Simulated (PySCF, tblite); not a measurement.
**C₅H₁₀GeN₂: geometry, infrared bands and NMR shifts**

What infrared bands and NMR shifts should C₅H₁₀GeN₂ (`N#C[CH2][GeH2][NH]C1CC1`) show?

Computed with tblite 0.8.0 and PySCF 2.14.0, with density-fitted response routines of our own, on a single molecule in the gas phase. Atoms are numbered from 0 throughout.

### Step 1. The starting structure

18 atoms, charge 0, multiplicity 1; geometry from: force field or distance geometry start.

Bonds of the start (Å): N0–C1 1.15, C1–C2 1.47, C2–Ge3 1.97, Ge3–N4 1.80, N4–C5 1.40, C5–C6 1.51, C6–C7 1.50, C7–C5 1.50, C2–H8 1.10, C2–H9 1.11, Ge3–H10 1.56, Ge3–H11 1.53, N4–H12 1.03, C5–H13 1.13, C6–H14 1.11, C6–H15 1.13, C7–H16 1.09, C7–H17 1.11.

### Step 2. Relaxing the molecule with GFN2-xTB

The job: settings as JSON, then the geometry in Å.

```
{"job": {"kind": "relax", "xc": "GFN2-xTB", "basis": "xTB"}, "charge": 0, "multiplicity": 1}
N     -3.637200     1.389800     1.004700
C     -3.065600     0.407200     0.824900
C     -2.325000    -0.846400     0.599300
Ge    -0.945500    -0.480000    -0.754600
N     -0.012700     0.969200    -0.221600
C      1.382700     0.936700    -0.165800
C      2.169400    -0.006600     0.714800
C      2.223800    -0.141700    -0.781300
H     -1.797200    -1.182200     1.502200
H     -3.021200    -1.656600     0.288600
H     -1.750100    -0.110500    -2.041000
H     -0.165600    -1.763600    -1.053800
H     -0.506200     1.703100     0.309400
H      1.874400     1.954200    -0.241600
H      1.542600    -0.724700     1.290600
H      3.119200     0.365300     1.204500
H      1.719300    -0.990600    -1.252100
H      3.186200     0.183700    -1.238700
```

Command:

```
OMP_NUM_THREADS=1 python probes_run.py task.json out
```

The driver reads the jobs from task.json and runs them one after another.

The program printed:

```text
step      E/eV     max force
  0    -639.07818    2.765
  1    -639.28419    0.861
  2    -639.36222    1.127
  3    -639.35623    3.470
  4    -639.41744    0.376
  5    -639.43384    0.386
  6    -639.45906    0.429
  7    -639.46650    0.304
  8    -639.47516    0.279
  9    -639.48026    0.354
 10    -639.48472    0.224
 11    -639.48735    0.115
 12    -639.48965    0.147
 13    -639.49212    0.171
 14    -639.49514    0.162
 15    -639.49820    0.119
 16    -639.50071    0.116
 17    -639.50268    0.114
 18    -639.50451    0.095
 19    -639.50614    0.090
 20    -639.50741    0.093
 21    -639.50842    0.093
 22    -639.50942    0.078
 23    -639.51042    0.086
 24    -639.51124    0.068
 25    -639.51178    0.054
 26    -639.51218    0.048
 27    -639.51254    0.046
 28    -639.51286    0.044
 29    -639.51309    0.037
 30    -639.51328    0.045
 31    -639.51348    0.040
 32    -639.51373    0.052
 33    -639.51403    0.052
 34    -639.51436    0.051
 35    -639.51470    0.055
 36    -639.51504    0.049
 37    -639.51538    0.054
 38    -639.51576    0.052
 39    -639.51624    0.086
 40    -639.51689    0.100
 41    -639.51770    0.080
 42    -639.51848    0.068
 43    -639.51911    0.058
 44    -639.51970    0.053
 45    -639.52041    0.089
 46    -639.52140    0.118
 47    -639.52262    0.112
 48    -639.52378    0.078
 49    -639.52468    0.081
 50    -639.52536    0.076
 51    -639.52600    0.067
 52    -639.52669    0.077
 53    -639.52737    0.079
 54    -639.52773    0.080
 55    -639.52838    0.073
 56    -639.52880    0.066
 57    -639.52943    0.052
 58    -639.52974    0.048
 59    -639.53024    0.050
 60    -639.53051    0.039
 61    -639.53076    0.041
 62    -639.53097    0.044
 63    -639.53121    0.042
 64    -639.53146    0.042
 65    -639.53169    0.038
 66    -639.53189    0.043
 67    -639.53206    0.042
 68    -639.53221    0.041
 69    -639.53237    0.039
 70    -639.53251    0.037
 71    -639.53262    0.034
 72    -639.53273    0.032
 73    -639.53285    0.037
 74    -639.53295    0.030
 75    -639.53301    0.017
 76    -639.53304    0.013
 77    -639.53306    0.013
 78    -639.53310    0.023
 79    -639.53315    0.029
 80    -639.53323    0.027
 81    -639.53330    0.016
 82    -639.53335    0.017
 83    -639.53338    0.019
 84    -639.53342    0.019
 85    -639.53347    0.019
 86    -639.53354    0.022
 87    -639.53362    0.021
 88    -639.53368    0.020
 89    -639.53371    0.017
 90    -639.53374    0.015
 91    -639.53377    0.018
 92    -639.53381    0.016
 93    -639.53384    0.016
 94    -639.53387    0.015
 95    -639.53391    0.018
 96    -639.53395    0.022
 97    -639.53401    0.020
 98    -639.53406    0.020
 99    -639.53412    0.021
100    -639.53421    0.026
101    -639.53436    0.033
102    -639.53462    0.049
103    -639.53494    0.063
104    -639.53528    0.053
105    -639.53561    0.061
106    -639.53601    0.058
107    -639.53656    0.079
108    -639.53748    0.308
109    -639.53810    0.442
110    -639.53969    0.182
111    -639.54089    0.110
112    -639.54060    0.365
113    -639.54397    0.251
114    -639.54557    0.206
115    -639.54472    0.221
116    -639.54797    0.133
117    -639.54871    0.071
118    -639.55042    0.080
119    -639.55158    0.119
120    -639.55323    0.078
121    -639.55503    0.123
122    -639.55623    0.081
123    -639.55665    0.099
124    -639.55731    0.075
125    -639.55788    0.063
126    -639.55925    0.086
127    -639.56017    0.117
128    -639.56127    0.101
129    -639.56194    0.057
130    -639.56240    0.083
131    -639.56301    0.086
132    -639.56383    0.063
133    -639.56445    0.077
134    -639.56510    0.093
135    -639.56599    0.109
136    -639.56720    0.131
137    -639.56845    0.115
138    -639.56946    0.103
139    -639.57018    0.117
140    -639.57091    0.111
141    -639.57163    0.088
142    -639.57221    0.064
143    -639.57270    0.058
144    -639.57302    0.058
145    -639.57327    0.037
146    -639.57343    0.032
147    -639.57358    0.030
148    -639.57372    0.031
149    -639.57388    0.036
150    -639.57409    0.040
151    -639.57423    0.038
152    -639.57433    0.030
153    -639.57441    0.023
154    -639.57447    0.017
155    -639.57452    0.012
156    -639.57456    0.011
157    -639.57458    0.012
158    -639.57459    0.013
159    -639.57461    0.014
160    -639.57463    0.011
161    -639.57465    0.008
```

Relaxation path: (not every step is listed) (the energy doesn't fall at every step)

```csv
step,energy from step 0 (eV),largest force (eV/Å)
0,0.0000,2.7652
1,-0.2060,0.8605
2,-0.2840,1.1274
3,-0.2781,3.4699
4,-0.3393,0.3762
5,-0.3557,0.3856
6,-0.3809,0.4294
7,-0.3883,0.3045
8,-0.3970,0.2794
22,-0.4312,0.0784
36,-0.4369,0.0493
50,-0.4472,0.0759
64,-0.4533,0.0424
78,-0.4549,0.0227
92,-0.4556,0.0157
106,-0.4578,0.0581
120,-0.4751,0.0782
134,-0.4869,0.0933
148,-0.4955,0.0307
156,-0.4964,0.0107
157,-0.4964,0.0115
158,-0.4964,0.0127
159,-0.4964,0.0141
160,-0.4964,0.0108
161,-0.4965,0.0081
```

Close pairs (by a distance rule), those that changed most:

```csv
bond,before (Å),after (Å),change (Å)
Ge3–H10,1.562,1.508,-0.053
C6–H15,1.131,1.079,-0.052
C5–H13,1.133,1.086,-0.047
C1–C2,1.473,1.428,-0.046
C7–H17,1.114,1.079,-0.035
C6–H14,1.114,1.081,-0.033
N4–C5,1.397,1.429,+0.032
C2–Ge3,1.967,1.998,+0.031
```

The final coordinates are the input of the step that follows.

### Step 3. Harmonic vibrations with GFN2-xTB

The job: settings as JSON, then the geometry in Å.

```
{"job": {"kind": "ir", "xc": "GFN2-xTB", "basis": "xTB"}, "charge": 0, "multiplicity": 1}
N     -3.403414     1.705920     0.850480
C     -3.097052     0.618391     0.668937
C     -2.672821    -0.727581     0.451696
Ge    -0.904512    -0.761586    -0.478496
N      0.001335     0.673627     0.127224
C      1.394565     0.951713    -0.029974
C      2.439889     0.004353     0.489539
C      2.209394     0.148232    -0.986481
H     -2.590261    -1.231348     1.417666
H     -3.420098    -1.251155    -0.146374
H     -1.060839    -0.632086    -1.972923
H     -0.253620    -2.109002    -0.198140
H     -0.371262     1.114202     0.956977
H      1.611904     2.012950     0.041180
H      2.092953    -0.903194     0.962670
H      3.346436     0.407042     0.914179
H      1.713311    -0.665994    -1.498055
H      2.955332     0.651835    -1.581761
```

The program printed:

```text
mode    cm-1     km/mol
  1      15.3      5.34
  2      51.4      2.19
  3      79.8      2.11
  4      84.9      1.49
  5     138.1      0.62
  6     183.9     14.00
  7     303.0     78.54
  8     367.3      2.14
  9     401.3     34.27
 10     411.5      7.13
 11     434.7     15.95
 12     466.6     24.78
 13     569.9     39.18
 14     597.3     24.18
 15     629.1     84.82
 16     699.7    203.16
 17     743.4    141.69
 18     794.1      3.40
 19     844.7    150.94
 20     851.5     41.09
 21     884.1     21.88
 22     961.7     17.00
 23    1008.3     10.30
 24    1026.8      8.22
 25    1055.8      1.04
 26    1065.4      1.70
 27    1071.3      1.17
 28    1089.4      3.06
 29    1144.5     69.91
 30    1147.8      1.92
 31    1159.2     16.57
 32    1257.3     11.02
 33    1288.1    126.79
 34    1372.8     30.05
 35    1397.1      6.14
 36    1422.2      0.89
 37    1476.7     26.59
 38    1830.2    381.51
 39    1941.9    405.78
 40    2396.7    279.10
 41    2946.3     15.91
 42    2967.0      8.16
 43    3003.2     38.87
 44    3052.5     31.27
 45    3072.1     22.84
 46    3089.9     14.82
 47    3103.3     68.65
 48    3400.3      3.10
```

Which atoms move in the most intense modes:

```csv
cm⁻¹,km/mol,atoms
629,84.8,"C2 28 %, N4 19 %, H11 14 %, Ge3 10 %"
700,203.2,"H11 41 %, H10 18 %, N4 15 %"
743,141.7,"H10 25 %, C2 23 %, H9 22 %, H8 20 %"
845,150.9,"H10 38 %, H11 37 %"
1288,126.8,"H12 54 %, N4 25 %, C5 11 %"
1830,381.5,H11 97 %
1942,405.8,H10 97 %
2397,279.1,"C1 60 %, N0 39 %"
```

### Step 4. Shielding tensors: PBE0/pcSseg-1

Same as in step 3 but for these lines:

```diff
@@ -1,2 +1,2 @@
-{"job": {"kind": "ir", "xc": "GFN2-xTB", "basis": "xTB"}, "charge": 0, "multiplicity": 1}
+{"job": {"kind": "nmr", "xc": "PBE0", "basis": "pcSseg-1"}, "charge": 0, "multiplicity": 1}
 N     -3.403414     1.705920     0.850480
```

Level: GIAO PBE0/pcSseg-1 NMR shielding, non-relativistic, gas phase.

The program printed:

```text
coarse grid: 68280 points
cycle   1  E = -2382.0043953916  dE =  4.471e-01  |g| = 1.013e+00  |ddm| = 3.969e+00
cycle   2  E = -2381.8146313574  dE =  1.898e-01  |g| = 1.356e+00  |ddm| = 1.592e+00
cycle   3  E = -2382.0918901312  dE = -2.773e-01  |g| = 3.956e-01  |ddm| = 1.193e+00
cycle   4  E = -2382.1235284618  dE = -3.164e-02  |g| = 9.275e-02  |ddm| = 2.840e-01
cycle   5  E = -2382.1249137215  dE = -1.385e-03  |g| = 2.747e-02  |ddm| = 8.066e-02
cycle   6  E = -2382.1250738221  dE = -1.601e-04  |g| = 5.672e-03  |ddm| = 2.779e-02
cycle   7  E = -2382.1250801950  dE = -6.373e-06  |g| = 1.122e-03  |ddm| = 6.059e-03
final grid: 144784 points
cycle   8  E = -2382.1251013595  dE = -3.088e-08  |g| = 1.174e-03  |ddm| = 3.102e-03
cycle   9  E = -2382.1251010473  dE =  3.122e-07  |g| = 1.702e-03  |ddm| = 2.588e-03
cycle  10  E = -2382.1251016451  dE = -5.978e-07  |g| = 4.375e-04  |ddm| = 1.518e-03
cycle  11  E = -2382.1251016864  dE = -4.128e-08  |g| = 7.511e-05  |ddm| = 3.157e-04
cycle  12  E = -2382.1251016875  dE = -1.091e-09  |g| = 1.261e-05  |ddm| = 6.036e-05
cycle  13  E = -2382.1251016875  dE = -2.001e-11  |g| = 2.944e-06  |ddm| = 1.278e-05
converged SCF energy = -2382.1251016875

GIAO shielding tensors (ppm)
atom      isotropic    diamagn.    paramagn.     s11        s22        s33       span
  0 N      -30.685     340.432    -371.117   -206.145   -187.289    301.380    507.525
  1 C       65.574     260.649    -195.075    -51.976    -43.641    292.339    344.315
  2 C      189.548     254.327     -64.779    178.453    187.975    202.216     23.763
  3 Ge    1433.879    2757.956   -1324.077   1339.934   1425.209   1536.495    196.561
  4 N      244.885     329.347     -84.462    189.532    237.153    307.970    118.438
  5 C      155.980     240.909     -84.929    115.495    138.283    214.162     98.667
  6 C      178.103     255.678     -77.575    145.518    173.195    215.597     70.079
  7 C      180.700     255.503     -74.803    151.083    175.607    215.409     64.326
  8 H       29.913      29.393       0.520     24.788     27.703     37.248     12.460
  9 H       30.033      26.822       3.211     24.426     27.429     38.246     13.820
 10 H       26.837      30.690      -3.853     19.914     22.014     38.583     18.669
 11 H       26.789      30.636      -3.847     19.554     22.987     37.827     18.274
 12 H       31.292      37.890      -6.598     19.349     31.881     42.646     23.298
 13 H       29.000      30.509      -1.509     21.089     27.592     38.318     17.229
 14 H       31.556      32.655      -1.099     25.209     31.073     38.385     13.176
 15 H       31.278      30.936       0.342     25.361     26.733     41.739     16.378
 16 H       31.267      32.976      -1.709     24.632     31.181     37.989     13.357
 17 H       31.030      30.647       0.383     24.987     26.240     41.864     16.877
```

Run time: 69 s. Hardware: 1 thread of Arm Neoverse N1, shared host; peak memory 1.1 GiB.

Shifts follow as δ = σ(reference) − σ, with reference shieldings (ppm) from runs at the same level and on the same kind of geometry: 1H TMS 31.72, 13C TMS 186.9, 15N NH3 267.7, 73Ge GeMe4 1331. The references are single molecules in the gas phase, so shifts against H2O, NH3, PH3, H3PO4 or CFCl3 are not on the usual liquid scales and can be off by tens of ppm. Atoms listed in one row are averaged.

```csv
atoms,environment,σ (ppm),δ (ppm)
C1,nitrile carbon,65.6,121.4
C5,three-membered-ring carbon,156.0,30.9
"C6, C7",three-membered-ring carbon,179.4,7.5
C2,"sp3 CH2 bonded to Ge, α to a nitrile",189.5,-2.6
"H10, H11","hydrogen on a germanium bonded to C, N",26.81,4.90
H13,hydrogen on a three-membered-ring carbon,29.00,2.72
"H8, H9","hydrogen on an sp3 CH2 bonded to Ge, α to a nitrile",29.97,1.74
"H15, H17",hydrogen on a three-membered-ring carbon,31.15,0.56
H12,"hydrogen on a nitrogen bonded to C, Ge",31.29,0.42
"H14, H16",hydrogen on a three-membered-ring carbon,31.41,0.31
N0,nitrile nitrogen,-30.7,298.4
N4,"nitrogen bonded to C, Ge, H",244.9,22.8
Ge3,"germanium bonded to C, N, 2 H",1434,-103
```

The run also stored atomic charges by several schemes (e):

```csv
atoms,Mulliken,IAO,Hirshfeld,ESP fit
N0,-0.25,-0.26,-0.24,-0.53
C1,0.05,0.14,0.07,0.53
C2,-0.46,-0.55,-0.12,-0.72
Ge3,0.62,0.79,0.40,0.70
N4,-0.72,-0.63,-0.24,-0.78
C5,0.01,-0.02,0.00,0.12
"C6, C7",-0.23,-0.31,-0.10,-0.31
```

Mayer bond orders: N0–C1 3.04, C1–C2 1.01, C2–Ge3 0.88, Ge3–N4 0.91, N4–C5 0.98, C5–C6 0.94, C6–C7 0.96, C7–C5 0.98.

Ring of atoms C5, C6, C7: NICS(0) -41.5, NICS(1) -8.3, NICS(1)zz -22.8 ppm (means of both faces).

In rings of three or four atoms NICS is ruled by the nearby σ bonds, so it says little on aromaticity.

### Step 5. Outcome

```
                                                               quantity                                   value
                              strongest single infrared mode (GFN2-xTB)                   1942 cm⁻¹, 406 km/mol
                                           zero-point energy (GFN2-xTB)                           84.8 kcal/mol
13C shifts against TMS (PBE0/pcSseg-1, means over atoms taken as alike)              121.4, 30.9, 7.5, -2.6 ppm
 1H shifts against TMS (PBE0/pcSseg-1, means over atoms taken as alike)  4.90, 2.72, 1.74, 0.56, 0.42, 0.31 ppm
                                 15N shifts against NH3 (PBE0/pcSseg-1)                         298.4, 22.8 ppm
                              73Ge shifts against GeMe4 (PBE0/pcSseg-1)                                -103 ppm
```

What this shows: Over 161 steps the energy fell by 0.496 eV; of the close pairs, Ge3–H10 changed most, 1.562 to 1.508 Å. No mode is imaginary among the 48: a minimum at this level. The strongest single mode, at 1942 cm⁻¹, moves mainly H10. GFN2-xTB is a fitted tight-binding method: band positions and strengths are rough. Its intensities can rank the bands wrongly. C1 (nitrile carbon) lies farthest downfield among carbon, at 121.4 ppm; this is the usual window of a C≡N carbon, which has no attached hydrogen. At PBE0/pcSseg-1: The largest span, 508 ppm, is at N0, where the paramagnetic term is -371 ppm. Spin-orbit coupling is left out, which matters for shieldings and couplings at and beside the heavy atoms.
